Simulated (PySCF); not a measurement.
**MP2/def2-TZVP run of CH3CuS (SMILES C[S][Cu])**

What is the vertical ionisation energy of CH3CuS at MP2/def2-TZVP? The job is set up through a Python script.

The results are computed with PySCF 2.14.0.

## (1) Starting point

CH3CuS: 6 atoms, total charge 0, spin state singlet. As SMILES, `C[S][Cu]`. The coordinates come from a PBE0-D4/def2-TZVP relaxation.

Bond lengths: C1–S2 1.819 Å, S2–Cu3 2.119 Å, C1–H4 1.092 Å, C1–H5 1.089 Å, C1–H6 1.089 Å. Angles: C1–S2–Cu3 104.2°, S2–C1–H4 106.3°, S2–C1–H5 112.1°, S2–C1–H6 112.0°, H4–C1–H5 108.3°, H4–C1–H6 108.3°, H5–C1–H6 109.7°.

## (2) The energy at MP2/def2-TZVP

calc.py reads:

```python
from pyscf import gto, mp

mol = gto.M(
    atom='''
C     -0.682191     0.660270    -0.603579
S      0.248877    -2.561335     0.153824
Cu     3.263557    -2.129154     2.752953
H     -2.237625     0.512872    -1.951142
H      0.844330     1.717383    -1.492695
H     -1.357390     1.679022     1.053144
''',
    spin=0,
    unit='bohr',
    max_memory=1860,
    basis='def2-tzvp',
    verbose=4,
)

mf = mol.RHF()
mf.conv_tol = 1e-10
mf.kernel()
if not mf.converged:
    mf = mf.newton().run(mf.mo_coeff, mf.mo_occ)

pt = mp.MP2(mf, frozen=11).run()
etot = pt.e_tot
print(f'total energy: {etot:.8f} hartree')
```

The run is started by

```
$ OMP_NUM_THREADS=1 python calc.py
```

Standard output:

```text
PySCF version 2.14.0

[... 68 lines left out ...]
converged SCF energy = -2076.11163884924
[... 1 line left out ...]
******** <class 'pyscf.mp.mp2.RMP2'> ********
nocc = 16, nmo = 120
frozen orbitals 11
E(RMP2) = -2077.14796357366  E_corr = -1.03632472441882
E(SCS-RMP2) = -2077.07241142926  E_corr = -0.96077258001582
E_corr(same-spin) = -0.326327410715494
E_corr(oppo-spin) = -0.709997313703324
total energy: -2077.14796357 hartree
```

Run time: 6 s. Hardware: 1 thread of Arm Neoverse V2, shared host; peak memory 0.53 GiB.

## (3) The doublet cation at the same level

job.py reads:

```python
from pyscf import gto, mp

system = gto.M(
    atom=[
    ('C', (-0.361000, 0.349400, -0.319400)),
    ('S', (0.131700, -1.355400, 0.081400)),
    ('Cu', (1.727000, -1.126700, 1.456800)),
    ('H', (-1.184100, 0.271400, -1.032500)),
    ('H', (0.446800, 0.908800, -0.789900)),
    ('H', (-0.718300, 0.888500, 0.557300)),
],
    spin=1,
    charge=1,
    verbose=4,
    basis='def2-tzvp',
    max_memory=1860,
)

myscf = system.UHF()
myscf.conv_tol = 1e-10
myscf.kernel()
if not myscf.converged:
    myscf = myscf.newton().run(myscf.mo_coeff, myscf.mo_occ)

pt = mp.MP2(myscf, frozen=11).run()
e_tot = pt.e_tot
print(f'total energy: {e_tot:.8f} hartree')
```

The run is started by

```
$ OMP_NUM_THREADS=1 python job.py
```

Standard output:

```text
PySCF version 2.14.0

[... 110 lines left out ...]
converged SCF energy = -2075.87194452099  <S^2> = 0.76537424  2S+1 = 2.0153156
[... 1 line left out ...]
******** <class 'pyscf.mp.ump2.UMP2'> ********
nocc = (np.int64(16), np.int64(15)), nmo = (120, 120)
frozen orbitals 11
E(UMP2) = -2076.85718024419  E_corr = -0.985235723206302
E(SCS-UMP2) = -2076.78496473273  E_corr = -0.91302021173994
E_corr(same-spin) = -0.31068768012418
E_corr(oppo-spin) = -0.674548043082122
total energy: -2076.85718024 hartree
```

Wall time 12 s (1 thread of Arm Neoverse V2, shared host); peak memory 0.56 GiB.

## (4) Results

At MP2/def2-TZVP, 11 core orbitals frozen:

| quantity | value |
| --- | --- |
| singlet CH3CuS: total energy | -2077.14796 Eh |
| singlet CH3CuS: dipole moment (Hartree–Fock density) | 5.47 D |
| singlet CH3CuS: HOMO energy (Hartree–Fock orbitals) | -8.10 eV |
| singlet CH3CuS: LUMO energy (Hartree–Fock orbitals) | 0.17 eV |
| singlet CH3CuS: HOMO–LUMO gap (Hartree–Fock orbitals) | 8.27 eV |
| singlet CH3CuS: correlation energy (11 core orbitals frozen) | -1036.3 mEh |
| doublet cation: total energy | -2076.85718 Eh |
| doublet cation: HOMO energy (Hartree–Fock orbitals) (highest over α and β) | -15.96 eV |
| doublet cation: LUMO energy (Hartree–Fock orbitals) (lowest over α and β) | -5.19 eV |
| doublet cation: correlation energy (11 core orbitals frozen) | -985.2 mEh |
| doublet cation: ⟨S²⟩ of the reference determinant | 0.765 |
| vertical ionisation energy (to the doublet cation) | 7.913 eV |

What this shows: Removing an electron at fixed nuclei costs 7.91 eV (763 kJ/mol).
